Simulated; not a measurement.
A first try at a ladder of basis sets of CH5GeS, SMILES [CH3][GeH2][S], using the program through its Python package.

Run as a notebook:

```python
import dft as az
```

```python
FUNCTIONAL = "PBE0"
```

```python
geometry_ang = [
    ("C", [-0.5358, 0.7634, -0.3362]),
    ("Ge", [0.4206, -0.7695, 0.1826]),
    ("S", [1.6012, -0.2931, 1.9261]),
    ("H", [0.1923, 1.6423, -0.5954]),
    ("H", [-1.2444, 1.114, 0.4675]),
    ("H", [-1.1991, 0.5853, -1.2414]),
    ("H", [1.3766, -1.2005, -0.9769]),
    ("H", [-0.5193, -1.899, 0.518]),
]
geometry = az.Crystal.molecule()
for symbol, xyz in geometry_ang:
    geometry = geometry.atom(symbol, xyz)
```

```python
calc = (
    geometry.calculation()
    .functional(FUNCTIONAL)
    .spin("collinear", total=1)
    .hubbard("C", "p", u_eff=4.0)
)
```

```python
energies = {}
for basis in ["cc-pVDZ", "cc-pVTZ"]:
    data = calc.basis(gaussian=basis).run(threads=1).report
    size = data["n_frozen"] + data["n_occupied"][0] + data["n_virtual"][0]
    energies[basis] = (data["reference_energy_ev"] / 27.211386246, data["free_energy_ev"] / 27.211386246)
    print(f"{basis:14s} {size:4d} orbitals  reference {energies[basis][0]:14.6f} Ha  total {energies[basis][1]:14.6f} Ha")

last = energies["cc-pVTZ"][1]
for basis, (_, total) in energies.items():
    print(f"{basis:14s} lies {27.211386 * (total - last):9.4f} eV above cc-pVTZ")
```

    Traceback (most recent call last):
      File "<cell 5>", line 3, in <module>
        data = calc.basis(gaussian=basis).run(threads=1).report
               ~~~~~~~~~~~~~~~~~~~~~~~~~~~~~~^^^^^^^^^^^
      ...
    dft.RefusalError: invalid value for `basis.gaussian`: such a run doesn't read hamiltonian.hubbard; remove what it names

Find the fault and give the corrected session.

The fault: a Hubbard U isn't read in a Gaussian basis. Mended:

```diff
--- before
+++ after
@@
     .spin("collinear", total=1)
-    .hubbard("C", "p", u_eff=4.0)
 )
```

The cells in order, each with its output:

(earlier cells as before)

In [4]:
```python
calc = (
    geometry.calculation()
    .functional(FUNCTIONAL)
    .spin("collinear", total=1)
)
```

In [5]:
```python
energies = {}
for basis in ["cc-pVDZ", "cc-pVTZ"]:
    data = calc.basis(gaussian=basis).run(threads=1).report
    size = data["n_frozen"] + data["n_occupied"][0] + data["n_virtual"][0]
    energies[basis] = (data["reference_energy_ev"] / 27.211386246, data["free_energy_ev"] / 27.211386246)
    print(f"{basis:14s} {size:4d} orbitals  reference {energies[basis][0]:14.6f} Ha  total {energies[basis][1]:14.6f} Ha")

last = energies["cc-pVTZ"][1]
for basis, (_, total) in energies.items():
    print(f"{basis:14s} lies {27.211386 * (total - last):9.4f} eV above cc-pVTZ")
```
```text
cc-pVDZ          84 orbitals  reference   -2515.800046 Ha  total   -2515.800046 Ha
cc-pVTZ         177 orbitals  reference   -2515.899902 Ha  total   -2515.899902 Ha
cc-pVDZ        lies    2.7172 eV above cc-pVTZ
cc-pVTZ        lies    0.0000 eV above cc-pVTZ
```

The drop along the ladder measures the basis error, and is no property of the molecule. The geometry is a force-field or estimated start, not a minimum of this method, and the last set is no limit. Much of the fall in a total is atomic energy, which cancels in bond and reaction energies. The species is open-shell (spin multiplicity 2). For Al to Cl the sets with a tight d function, cc-pV(X+d)Z, are usual. Finished in 60 s on 1 thread of Intel(R) Xeon(R) Platinum 8488C (Sapphire Rapids), with other jobs on the host, peak memory 0.85 GiB.

(Lines on the test bed's own set-up are left out of the output.)
